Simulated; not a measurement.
# C7N: a trial structure relaxed, part 2 of 3

The task: take a trial cell of C7N to zero force and stress.

DFT PBE, scalar-relativistic, plane waves, PAW. Earlier steps stand in the parts before.

## (4) Coarse relaxation

The input, input.yaml:

```yaml
crystal:
  lattice:
    - [0.0, 3.59892833, 3.59892833]
    - [3.59892833, 0.0, 3.59892833]
    - [3.59892833, 3.59892833, 0.0]
  atoms:
    - { symbol: C, position: [0.5, 0.0, 0.0] }
    - { symbol: C, position: [0.0, 0.5, 0.5] }
    - { symbol: C, position: [0.0, 0.5, 0.0] }
    - { symbol: C, position: [0.5, 0.0, 0.5] }
    - { symbol: C, position: [0.0, 0.0, 0.5] }
    - { symbol: C, position: [0.5, 0.5, 0.0] }
    - { symbol: C, position: [0.5, 0.5, 0.5] }
    - { symbol: "N", position: [0.0, 0.0, 0.0] }
basis:
  ecutwfc: 420
kpoints:
  mp_grid: { grid: [4, 4, 4] }
hamiltonian:
  xc: pbe
scf:
  occupations: { method: gaussian, width: 0.1 }
  lower_state_search: "off"
output:
  forces: true
  stress: true
  eigenvalues: true
relax:
  adjacent_minimum: "off"
  f_tol: 0.04
  max_steps: 70
  cell: { stress_tol: 0.4 }
```

Started as:

```console
$ dft run input.yaml --threads 1 --pin off --max-ram 2048MiB --backend cpu --events-out ev --progress --plain --runs-dir out
```

The program printed:

```text
Warning: RAYON_NUM_THREADS=1 ignored (pool sized by the plan → 1); use --threads N
Engine: dft, x86_64-unknown-linux-gnu
Pseudopotentials: kind: paw
Pseudopotential: C, paw, valence charge 4, recommended cutoff 420 eV (normal), C.paw
Pseudopotential: N, paw, valence charge 5, recommended cutoff 420 eV (normal), N.paw
Functional definition: PBE
  parameter kappa = 0.804
  parameter beta = 0.06672455060314922
  exchange = pbe_x(kappa = kappa, mu = beta*pi^2/3)
  correlation = pbe_c(beta = beta)
Crystal: 8 atoms, lattice volume = 93.229 Å³
Basis set: ecut = 420 eV, 1837 PW (Γ), exchange–correlation on 72×72×72 points (8 copies of the dense FFT grid, shifted against one another)
Bands: 25, of which v1, the nominal top of the filled ones, is band 17 counted from 1 (16 counted from 0)
Symmetry: 48 space group operations
Space group: Fm-3m (ITA 225), of the structure as read, at distance tolerance 4.5e-5 Å
k-points: 8 of 64
Non-local potential: C, projectors of the file, l = 0: 2, l = 1: 2, l = 2: 1
Non-local potential: N, projectors of the file, l = 0: 2, l = 1: 2, l = 2: 1
PAW form: soft (Blöchl's): semilocal exchange-correlation on the pseudo side does not see the compensation charge
PAW one-centre angular grid: C, 110 points (default); XC on 64 Gauss nodes
PAW one-centre angular grid: N, 110 points (default); XC on 64 Gauss nodes
Initial density: superposition of atomic densities (neutral atoms: chi_scale 0, normalization atom), corrected by the library's trained network
Initial wavefunctions: pseudopotential atomic-orbital guess
Functional: x = pbe(κ = 0.804, μ = 0.2195149727645171), c = pbe(β = 0.06672455060314922)
SCF iter   1: F=—  HF=-2099.906305 eV  |F-HF|=—  |Δ(HF+E_count)|=         —  Δρ=5.95e-3  dr2=6.13e-2  ethr=1.77e-3  ⟨swp⟩=4.8  Hψ=708  notcnv=0
preconditioner: auto → none  [insulator: Δε(μ)=0.410 eV  Ē_g=7.114 eV  σ=0.100 eV  W_gap=1.00  n_scr=14 (ndim 8)  ℏωp=22.1 eV  f_vac=0.000  D(μ)=0.08/eV (n_scr^D=0)  ε∞_Penn≈10.6]
SCF iter   2: F=—  HF=-2099.893317 eV  |F-HF|=—  |Δ(HF+E_count)|=   1.30e-2  Δρ=2.29e-3  dr2=6.78e-3  ethr=1.86e-4  ⟨swp⟩=1.0  Hψ=264  notcnv=0
SCF iter   3: F=—  HF=-2099.893027 eV  |F-HF|=—  |Δ(HF+E_count)|=   2.90e-4  Δρ=4.86e-4  dr2=2.11e-4  ethr=2.05e-5  ⟨swp⟩=1.1  Hψ=184  notcnv=0
SCF iter   4: F=—  HF=-2099.893068 eV  |F-HF|=—  |Δ(HF+E_count)|=   4.13e-5  Δρ=9.22e-5  dr2=3.02e-6  ethr=6.38e-7  ⟨swp⟩=1.5  Hψ=194  notcnv=0
SCF iter   5: F=—  HF=-2099.893087 eV  |F-HF|=—  |Δ(HF+E_count)|=   1.82e-5  Δρ=7.04e-6  dr2=2.16e-8  ethr=9.16e-9  ⟨swp⟩=2.0  Hψ=303  notcnv=0
SCF iter   6: F=-2099.893087 eV  HF=-2099.893087 eV  |F-HF|=3.18e-12  |Δ(HF+E_count)|=   2.70e-8  Δρ=1.07e-6  dr2=7.50e-10  ethr=6.54e-11  ⟨swp⟩=3.6  Hψ=718  notcnv=0
SCF 1 converged in 6 iterations: F = -2099.893087 eV  dr2 = 7.50e-10
relax step   1: F+E_penalty+E_count = -2099.89308665 eV  Δ(F+E_penalty+E_count) = +0.000e0 eV  max|allowed force component| = 4.811e-30 eV/Å  Δτ_max = 0.0000 Å  P = -28.587 GPa  Ω = 93.229 Å³  (6 SCF iters, dr2 threshold 1.00e-7 eV, accepted)
Crystal: 8 atoms, lattice volume = 80.248 Å³
Basis set: ecut = 420 eV, 1471 PW (Γ), exchange–correlation on 72×72×72 points (8 copies of the dense FFT grid, shifted against one another)
Initial density: handed on by an earlier stage of this run
Initial wavefunctions: those handed on with the density
iter 1 solved again at ethr=2.17e-4 eV; its pass at ethr=3.10e-3 eV (dr2=7.16e-2 eV) is discarded
SCF iter   1: F=—  HF=-2102.080102 eV  |F-HF|=—  |Δ(HF+E_count)|=         —  Δρ=6.48e-3  dr2=7.06e-2  ethr=2.17e-4  ⟨swp⟩=1.0  Hψ=1269  notcnv=0
preconditioner: auto → none  [insulator: Δε(μ)=0.200 eV  Ē_g=7.726 eV  σ=0.100 eV  W_gap=0.83  n_scr=14 (ndim 8)  ℏωp=23.8 eV  f_vac=0.000  D(μ)=2.19/eV (n_scr^D=14)  ε∞_Penn≈10.5]
SCF iter   2: F=—  HF=-2102.072359 eV  |F-HF|=—  |Δ(HF+E_count)|=   7.74e-3  Δρ=2.36e-3  dr2=8.47e-3  ethr=2.14e-4  ⟨swp⟩=1.0  Hψ=200  notcnv=0
SCF iter   3: F=—  HF=-2102.071754 eV  |F-HF|=—  |Δ(HF+E_count)|=   6.05e-4  Δρ=3.03e-4  dr2=6.49e-5  ethr=2.57e-5  ⟨swp⟩=1.1  Hψ=201  notcnv=0
SCF iter   4: F=—  HF=-2102.071790 eV  |F-HF|=—  |Δ(HF+E_count)|=   3.66e-5  Δρ=8.78e-5  dr2=2.36e-6  ethr=1.97e-7  ⟨swp⟩=2.0  Hψ=263  notcnv=0
iter 5 did not close the SCF: its close was put off for the readings that it lacked (scf_convergence_deferred on its scf_iter line)
SCF iter   5: F=-2102.071795 eV  HF=-2102.071795 eV  |F-HF|=5.02e-8  |Δ(HF+E_count)|=   5.22e-6  Δρ=7.51e-6  dr2=6.39e-8  ethr=7.14e-9  ⟨swp⟩=2.0  Hψ=329  notcnv=0
SCF iter   6: F=-2102.071795 eV  HF=-2102.071795 eV  |F-HF|=7.19e-11  |Δ(HF+E_count)|=   8.62e-9  Δρ=7.70e-7  dr2=3.15e-10  ethr=1.94e-10  ⟨swp⟩=2.2  Hψ=644  notcnv=0
SCF 2 converged in 6 iterations: F = -2102.071795 eV  dr2 = 3.15e-10
relax step   2: F+E_penalty+E_count = -2102.07179546 eV  Δ(F+E_penalty+E_count) = -2.179e0 eV  max|allowed force component| = 3.172e-30 eV/Å  Δτ_max = 0.0000 Å  P = -23.640 GPa  Ω = 80.248 Å³  energy of the carried Pulay correction = +2.828e-2 eV  (6 SCF iters, dr2 threshold 8.00e-7 eV, accepted)
Crystal: 8 atoms, lattice volume = 68.532 Å³
Basis set: ecut = 420 eV, 1363 PW (Γ), exchange–correlation on 72×72×72 points (8 copies of the dense FFT grid, shifted against one another)
iter 1 solved again at ethr=2.19e-4 eV; its pass at ethr=3.10e-3 eV (dr2=7.22e-2 eV) is discarded
SCF iter   1: F=—  HF=-2103.579262 eV  |F-HF|=—  |Δ(HF+E_count)|=         —  Δρ=7.78e-3  dr2=7.13e-2  ethr=2.19e-4  ⟨swp⟩=1.0  Hψ=1279  notcnv=0
preconditioner: auto → Kerker (q_TF=auto, 2.415 Å⁻¹)  [metal: Δε(μ)=0.033 eV  Ē_g=8.479 eV  σ=0.100 eV  W_gap=0.18  n_scr=14 (ndim 8)  ℏωp=25.8 eV  f_vac=0.000  D(μ)=5.82/eV (n_scr^D=64)]
SCF iter   2: F=—  HF=-2103.574569 eV  |F-HF|=—  |Δ(HF+E_count)|=   4.69e-3  Δρ=4.31e-3  dr2=2.33e-2  ethr=2.16e-4  ⟨swp⟩=1.0  Hψ=200  notcnv=0
SCF iter   3: F=—  HF=-2103.571654 eV  |F-HF|=—  |Δ(HF+E_count)|=   2.91e-3  Δρ=5.89e-4  dr2=2.46e-4  ethr=7.07e-5  ⟨swp⟩=1.1  Hψ=207  notcnv=0
SCF iter   4: F=—  HF=-2103.571667 eV  |F-HF|=—  |Δ(HF+E_count)|=   1.28e-5  Δρ=1.11e-4  dr2=5.20e-6  ethr=7.47e-7  ⟨swp⟩=2.9  Hψ=346  notcnv=0
iter 5 did not close the SCF: its close was put off for the readings that it lacked (scf_convergence_deferred on its scf_iter line)
SCF iter   5: F=-2103.571669 eV  HF=-2103.571669 eV  |F-HF|=1.24e-7  |Δ(HF+E_count)|=   1.92e-6  Δρ=2.19e-5  dr2=3.14e-7  ethr=1.58e-8  ⟨swp⟩=2.5  Hψ=338  notcnv=0
SCF iter   6: F=-2103.571669 eV  HF=-2103.571669 eV  |F-HF|=2.28e-9  |Δ(HF+E_count)|=   5.35e-8  Δρ=3.57e-6  dr2=6.35e-9  ethr=9.50e-10  ⟨swp⟩=2.9  Hψ=717  notcnv=0
SCF 3 converged in 6 iterations: F = -2103.571669 eV  dr2 = 6.35e-9
relax step   3: F+E_penalty+E_count = -2103.57166892 eV  Δ(F+E_penalty+E_count) = -1.500e0 eV  max|allowed force component| = 1.267e-29 eV/Å  Δτ_max = 0.0000 Å  P = -15.972 GPa  Ω = 68.532 Å³  energy of the carried Pulay correction = +5.773e-2 eV  (6 SCF iters, dr2 threshold 8.00e-7 eV, accepted)
[... 12 lines left out ...]
relax step   4: F+E_penalty+E_count = -2104.06081421 eV  Δ(F+E_penalty+E_count) = -4.891e-1 eV  max|allowed force component| = 1.288e-29 eV/Å  Δτ_max = 0.0000 Å  P = +5.860 GPa  Ω = 58.015 Å³  energy of the carried Pulay correction = +8.804e-2 eV  (6 SCF iters, dr2 threshold 8.00e-7 eV, accepted)
[... 12 lines left out ...]
relax step   5: F+E_penalty+E_count = -2104.08346853 eV  Δ(F+E_penalty+E_count) = -2.265e-2 eV  max|allowed force component| = 2.531e-30 eV/Å  Δτ_max = 0.0000 Å  P = -1.713 GPa  Ω = 60.507 Å³  energy of the carried Pulay correction = +8.048e-2 eV  (6 SCF iters, dr2 threshold 8.00e-7 eV, accepted)
[... 14 lines left out ...]
relax step   6: F+E_penalty+E_count = -2104.08862873 eV  Δ(F+E_penalty+E_count) = -5.160e-3 eV  max|allowed force component| = 4.421e-30 eV/Å  Δτ_max = 0.0000 Å  P = +0.021 GPa  Ω = 59.887 Å³  energy of the carried Pulay correction = +8.234e-2 eV  (6 SCF iters, dr2 threshold 8.00e-7 eV, accepted)
[... 12 lines left out ...]
relax step   7: F+E_penalty+E_count = -2104.06806796 eV  Δ(F+E_penalty+E_count) = +2.056e-2 eV  max|allowed force component| = 4.281e-30 eV/Å  Δτ_max = 0.0000 Å  P = -0.473 GPa  Ω = 59.887 Å³  stress off target by 4.73e-1 GPa  SCF on the basis re-selected at this cell (its energy is not comparable with the rows above)  (6 SCF iters)
[... 14 lines left out ...]
relax step   8: F+E_penalty+E_count = -2104.06894162 eV  Δ(F+E_penalty+E_count) = -8.737e-4 eV  max|allowed force component| = 1.939e-30 eV/Å  Δτ_max = 0.0000 Å  P = +0.011 GPa  Ω = 59.725 Å³  energy of the carried Pulay correction = +6.392e-4 eV  (6 SCF iters, dr2 threshold 5.59e-7 eV, accepted)
iter 1 solved again at ethr=1.96e-8 eV; its pass at ethr=3.10e-3 eV (dr2=6.46e-6 eV) is discarded
SCF iter   1: F=—  HF=-2104.068594 eV  |F-HF|=—  |Δ(HF+E_count)|=         —  Δρ=9.90e-6  dr2=8.80e-9  ethr=1.96e-8  ⟨swp⟩=3.1  Hψ=1336  notcnv=0
SCF iter   2: F=—  HF=-2104.068594 eV  |F-HF|=—  |Δ(HF+E_count)|=   1.99e-7  Δρ=4.91e-6  dr2=1.79e-9  ethr=2.67e-11  ⟨swp⟩=2.0  Hψ=331  notcnv=0
iter 3 did not close the SCF: its close was put off for the readings that it lacked (scf_convergence_deferred on its scf_iter line)
SCF iter   3: F=-2104.068594 eV  HF=-2104.068594 eV  |F-HF|=7.09e-11  |Δ(HF+E_count)|=   7.28e-9  Δρ=4.75e-7  dr2=2.08e-11  ethr=5.43e-12  ⟨swp⟩=2.0  Hψ=334  notcnv=0
iter 4 did not close the SCF: its close was put off for the readings that it lacked (scf_convergence_deferred on its scf_iter line)
SCF iter   4: F=-2104.068594 eV  HF=-2104.068594 eV  |F-HF|=4.55e-13  |Δ(HF+E_count)|=  7.91e-11  Δρ=2.77e-8  dr2=3.32e-13  ethr=1.00e-12  ⟨swp⟩=1.0  Hψ=200  notcnv=0
iter 5 did not close the SCF: its close was put off for the readings that it lacked (scf_convergence_deferred on its scf_iter line)
SCF iter   5: F=-2104.068594 eV  HF=-2104.068594 eV  |F-HF|=0.00e0  |Δ(HF+E_count)|=    0.00e0  Δρ=6.91e-9  dr2=2.45e-14  ethr=1.00e-12  ⟨swp⟩=1.0  Hψ=200  notcnv=0
iter 6 did not close the SCF: its close was put off for the readings that it lacked (scf_convergence_deferred on its scf_iter line)
SCF iter   6: F=-2104.068594 eV  HF=-2104.068594 eV  |F-HF|=4.55e-13  |Δ(HF+E_count)|=    0.00e0  Δρ=1.19e-9  dr2=7.66e-16  ethr=1.00e-12  ⟨swp⟩=1.0  Hψ=200  notcnv=0
SCF iter   7: F=-2104.068594 eV  HF=-2104.068594 eV  |F-HF|=4.55e-13  |Δ(HF+E_count)|=    0.00e0  Δρ=2.65e-10  dr2=2.08e-17  ethr=1.00e-12  ⟨swp⟩=1.0  Hψ=432  notcnv=0
SCF 9 converged in 7 iterations: F = -2104.068594 eV  dr2 = 2.08e-17
relax step   9: F+E_penalty+E_count = -2104.06859373 eV  Δ(F+E_penalty+E_count) = +3.479e-4 eV  max|allowed force component| = 2.441e-30 eV/Å  Δτ_max = 0.0000 Å  P = -0.004 GPa  Ω = 59.725 Å³  stress off target by 3.59e-3 GPa  SCF on the basis re-selected at this cell (its energy is not comparable with the rows above)  (7 SCF iters)
basis re-selected at this cell: Δ(F+E_penalty+E_count) = +3.479e-4 eV, ΔP = -0.015 GPa vs the last step (what re-selecting the basis moved, of the pressure what is left beyond the Pulay correction that the steps carried, after the strain that the cell walked since its last selection, with what the two solves' SCF thresholds leave and, on support functions, any second-order correction that the steps lacked; it is no measure of the basis error at this ecutwfc). This SCF's stress stands 3.59e-3 GPa from its target on what of the cell is left free (relax.cell.stress_tol is 4.00e-1 GPa) and its largest allowed force component is 2.44e-30 eV/Å (relax.f_tol is 4.00e-2 eV/Å): within both
SCF converged after 7 iterations
Free energy (F): -2104.068594 eV
Harris-Foulkes:  -2104.068594 eV  (|F-HF|=4.55e-13)
Internal energy: -2104.046852 eV  (E = F + TS)
E sigma→0 (E₀):  -2104.057723 eV
Entropy (-TS):   -0.021742 eV (-2.718 meV/atom)
Fermi energy:    9.812443 eV
--- Per-component energies (eV) ---
  E_band       = 90.140582
  E_kinetic    = 655.786263
  E_local      = -446.141617  (includes V_loc(G=0)·N_el)
  E_nonlocal   = 250.113095
  E_hartree    = 72.570529
  E_xc         = -379.527661
  E_vxc        = -470.822932  (∫ρ·V_xc dr)
  E_paw        = -804.494959  (= ΣΔE_a)
  E_vpaw       = -43.935367  (= ΣTr[D̂ρ^β])
  E_aug_tail   = 0.000082  (compensation charges beyond the density's cutoff)
  E_ewald      = -1452.352583
  E_smearing   = -0.021742  (= −TS)
  E_closure    = 0.000000  (closes the sum)
  Σ components = -2104.068594   (vs F -2104.068594, Δ=0.00e0)
--- Forces (eV/Å), atoms counted from 1 ---
  atom   1  C      0.00000000    -0.00000000     0.00000000
  atom   2  C      0.00000000    -0.00000000     0.00000000
  atom   3  C      0.00000000    -0.00000000     0.00000000
  atom   4  C      0.00000000    -0.00000000     0.00000000
  atom   5  C      0.00000000    -0.00000000    -0.00000000
  atom   6  C      0.00000000     0.00000000     0.00000000
  atom   7  C      0.00000000     0.00000000    -0.00000000
  atom   8  N     -0.00000000     0.00000000    -0.00000000
  max |Σ_I F_I| component: 9.47e-30 eV/Å
--- Stress (GPa, compression-positive) ---
       -0.003587       0.000000       0.000000
        0.000000      -0.003587       0.000000
        0.000000       0.000000      -0.003587
  P = ⅓ Tr σ = -0.0036 GPa (-0.036 kbar)
--- Band table (eV; the first three rows and the last of 8) ---
  k-point 0: bands = ["-8.9938", "-2.5377", "0.5856", "0.5856", "0.5856", "1.4396", "1.4396", "1.4396", "1.4986", "3.2350", "3.2472", "3.2472", "3.2472", "4.3843", "4.3843", "11.2320", "11.2320", "11.2320", "12.1524", "12.1524", "12.1524", "14.9125", "14.9125", "14.9125", "15.9886"]
  k-point 1: bands = ["-8.4180", "-3.8998", "-1.6779", "-0.0188", "-0.0188", "0.9596", "1.4368", "1.4368", "2.7912", "3.1305", "3.1305", "5.5481", "6.3596", "6.8058", "6.8058", "9.5430", "10.1969", "10.1969", "11.8721", "11.8721", "12.6018", "13.3974", "14.3477", "14.3477", "14.7217"]
  k-point 2: bands = ["-7.1287", "-6.0717", "-2.0648", "0.1413", "0.1413", "0.1903", "0.1962", "0.1962", "5.0334", "5.8242", "5.8242", "5.9188", "6.1691", "6.1691", "9.6265", "10.4648", "11.1357", "11.1357", "11.3353", "11.3353", "11.3732", "11.4299", "12.5345", "12.5345", "13.7737"]
  k-point 7: bands = ["-6.3203", "-4.4759", "-4.4759", "-4.4664", "0.1352", "1.5944", "1.6520", "1.6520", "6.4103", "6.8081", "6.8081", "7.3021", "7.3910", "7.4277", "7.6310", "7.6310", "11.0830", "11.2414", "11.2710", "11.2710", "12.2264", "12.2264", "12.5367", "12.6159", "12.6658"]
--- Relaxed structure (7 steps of the walk, 7 accepted, 2 SCFs on fresh bases) ---
  F+E_penalty+E_count = -2104.06859373 eV   max|allowed force component| = 2.441e-30 eV/Å   (the final SCF, on the basis selected at the relaxed cell)
  cell:  # Å, volume = 59.7250 Å³
    - [2.559528781727906e-33, 3.1024777055741732, 3.1024777055741732]
    - [3.1024777055741732, 3.1368383471210515e-34, 3.1024777055741732]
    - [3.1024777055741732, 3.1024777055741732, 2.971935449577363e-33]
  atoms:
    - { symbol: C, position: [0.5, 0.0, 0.0] }
    - { symbol: C, position: [0.0, 0.5, 0.5] }
    - { symbol: C, position: [0.0, 0.5, 0.0] }
    - { symbol: C, position: [0.5, 0.0, 0.5] }
    - { symbol: C, position: [2.397856548230992e-34, 2.397856548230992e-34, 0.5] }
    - { symbol: C, position: [0.5, 0.5, 0.0] }
    - { symbol: C, position: [0.5, 0.5, 0.5] }
    - { symbol: N, position: [-3.8389141627376777e-36, 3.612455244464416e-36, 3.756169557996626e-36] }
```

It took 10 s on 1 thread of Intel Xeon Platinum 8275CL at 3.00GHz (Skylake/Cascade Lake), shared host; peak memory 0.39 GiB.

Step by step:

```
step  E - E(step 1) (eV/cell)  largest force component (eV/Å)  pressure (GPa)  volume (Å³)
   1                   0.0000                          0.0000          -28.59        93.23
   2                  -2.1787                          0.0000          -23.64        80.25
   3                  -3.6786                          0.0000          -15.97        68.53
   4                  -4.1677                          0.0000            5.86        58.02
   5                  -4.1904                          0.0000           -1.71        60.51
   6                  -4.1955                          0.0000            0.02        59.89
   7                  -4.1750                          0.0000           -0.47        59.89
   8                  -4.1759                          0.0000            0.01        59.72
   9                  -4.1755                          0.0000            0.00        59.72
```

Step 1 is the start. Steps 7, 9 each repeat the geometry before them on a plane-wave basis chosen anew, so the energy can jump there without any move.

Lengths and angles in the start's conventional setting:

|  | before | after | change |
| --- | --- | --- | --- |
| a (Å) | 7.198 | 6.205 | -13.8 % |
| b (Å) | 7.198 | 6.205 | -13.8 % |
| c (Å) | 7.198 | 6.205 | -13.8 % |
| volume (Å³/atom) | 11.65 | 7.47 | -35.9 % |
| shortest distance (Å) | 2.545 | 2.194 | -13.8 % |
| space group (0.01 Å) | Fm-3m | Fm-3m | same |

The run keeps the 48 symmetry operations of the start, so it could not have lowered the symmetry.

## (5) Another rough relaxation

The end of the coarse run is made exact in the group found at a tolerance of 0.06 Å and reduced to its primitive cell.

Edit input.yaml of step 4 so:

```diff
@@ -2,5 +2,5 @@
   lattice:
-    - [0.0, 3.59892833, 3.59892833]
-    - [3.59892833, 0.0, 3.59892833]
-    - [3.59892833, 3.59892833, 0.0]
+    - [0.0, 3.1024777056, 3.1024777056]
+    - [3.1024777056, 0.0, 3.1024777056]
+    - [3.1024777056, 3.1024777056, 0.0]
   atoms:
@@ -17,3 +17,3 @@
 kpoints:
-  mp_grid: { grid: [4, 4, 4] }
+  mp_grid: { grid: [6, 6, 6] }
 hamiltonian:
```

Started as:

```console
$ dft run input.yaml --threads 1 --pin off --max-ram 2048MiB --backend cpu --events-out ev --progress --plain --runs-dir out
```

The program printed (excerpt; [...] marks lines left out):

```text
[...]
relax step   4: F+E_penalty+E_count = -2104.26011514 eV  Δ(F+E_penalty+E_count) = +2.388e-3 eV  max|allowed force component| = 4.429e-30 eV/Å  Δτ_max = 0.0000 Å  P = -0.058 GPa  Ω = 59.222 Å³  stress off target by 5.76e-2 GPa  SCF on the basis re-selected at this cell (its energy is not [...]
SCF converged after 7 iterations
Free energy (F): -2104.260115 eV
[...]
E sigma→0 (E₀):  -2104.255203 eV
[...]
    - [3.093736881951059, 3.093736881951059, 3.057223219737354e-34]
  atoms:
    - { symbol: C, position: [0.5, 0.0, 0.0] }
    - { symbol: C, position: [0.0, 0.5, 0.5] }
    - { symbol: C, position: [0.0, 0.5, 0.0] }
    - { symbol: C, position: [0.5, 0.0, 0.5] }
    - { symbol: C, position: [2.4512968478551825e-35, 2.4512968478551825e-35, 0.5] }
    - { symbol: C, position: [0.5, 0.5, 0.0] }
    - { symbol: C, position: [0.5, 0.5, 0.5] }
    - { symbol: N, position: [-1.7252074369693114e-36, 2.0687333687827388e-36, 1.1038296485412234e-36] }
```

Run time: 5 s. Hardware: 1 thread of Intel Xeon Platinum 8275CL at 3.00GHz (Skylake/Cascade Lake), shared host; peak memory 0.39 GiB.

## (6) Spin check on a coarse mesh

The input, input.yaml:

```yaml
crystal:
  lattice:
    - [0.0, 3.093736882, 3.093736882]
    - [3.093736882, 0.0, 3.093736882]
    - [3.093736882, 3.093736882, 0.0]
  atoms:
    - { symbol: C, position: [0.5, 0.0, 0.0], spin: 1.0 }
    - { symbol: C, position: [0.0, 0.5, 0.5], spin: 1.0 }
    - { symbol: C, position: [0.0, 0.5, 0.0], spin: 1.0 }
    - { symbol: C, position: [0.5, 0.0, 0.5], spin: 1.0 }
    - { symbol: C, position: [0.0, 0.0, 0.5], spin: 1.0 }
    - { symbol: C, position: [0.5, 0.5, 0.0], spin: 1.0 }
    - { symbol: C, position: [0.5, 0.5, 0.5], spin: 1.0 }
    - { symbol: "N", position: [0.0, 0.0, 0.0], spin: 1.0 }
basis:
  ecutwfc: 420
kpoints:
  mp_grid: { grid: [6, 6, 6] }
hamiltonian:
  xc: pbe
scf:
  occupations: { method: gaussian, width: 0.1 }
  lower_state_search: "off"
output:
  forces: true
  stress: true
  eigenvalues: true
  populations: true
magnetization:
  spin_polarized: true
```

Started as:

```console
$ dft run input.yaml --threads 1 --pin off --max-ram 2048MiB --backend cpu --events-out ev --progress --plain --runs-dir out
```

The program printed (excerpt; [...] marks lines left out):

```text
[...]
SCF converged after 17 iterations
Magnetization: 0.0000 μB (16.5000 up, 16.5000 down)
Absolute magnetization: 0.0000 μB (∫|ρ↑−ρ↓|, with the PAW one-centre terms)
Spin contamination: 0.0000 ħ² per cell (⟨S²⟩ above its minimum at these occupations)
[...]
Free energy (F): -2104.260115 eV
[...]
E sigma→0 (E₀):  -2104.255203 eV
Entropy (-TS):   -0.009824 eV (-1.228 meV/atom)
Fermi energy:    9.939030 eV
[...]
--- Band table (eV; the first three rows and the last of 32) ---
[... band rows left out ...]
[...]
--- Löwdin populations: 8 sites ---
  site symbol       q [e]    m [muB]
     0      C      3.9576    -0.0000
     1      C      3.9576    -0.0000
     2      C      3.9576    -0.0000
     3      C      3.9576    -0.0000
     4      C      3.9576    -0.0000
     5      C      3.9576    -0.0000
     6      C      3.9711     0.0000
     7      N      5.1223     0.0000
  spilling = 0.004875 (of n_electrons = 33.000000)
```

It took 4.4 s on 1 thread of Intel Xeon Platinum 8275CL at 3.00GHz (Skylake/Cascade Lake), shared host; peak memory 0.39 GiB.

Site by site:

```
atom  Löwdin electrons
  C1              3.96
  C2              3.96
  C3              3.96
  C4              3.96
  C5              3.96
  C6              3.96
  C7              3.97
  N8              5.12
```

The Löwdin counts miss 0.16 of the 33 electrons, which the atomic orbitals do not span, so they are no charges.

The same cell is solved with trial moments on C and N. The largest site moment that stays is 0.00 μB and the cell's total 0.00 μB. The workflow keeps spin only above 0.25 μB on a site, so the next run goes without spin.

(Part 2 of 3 ends here.)
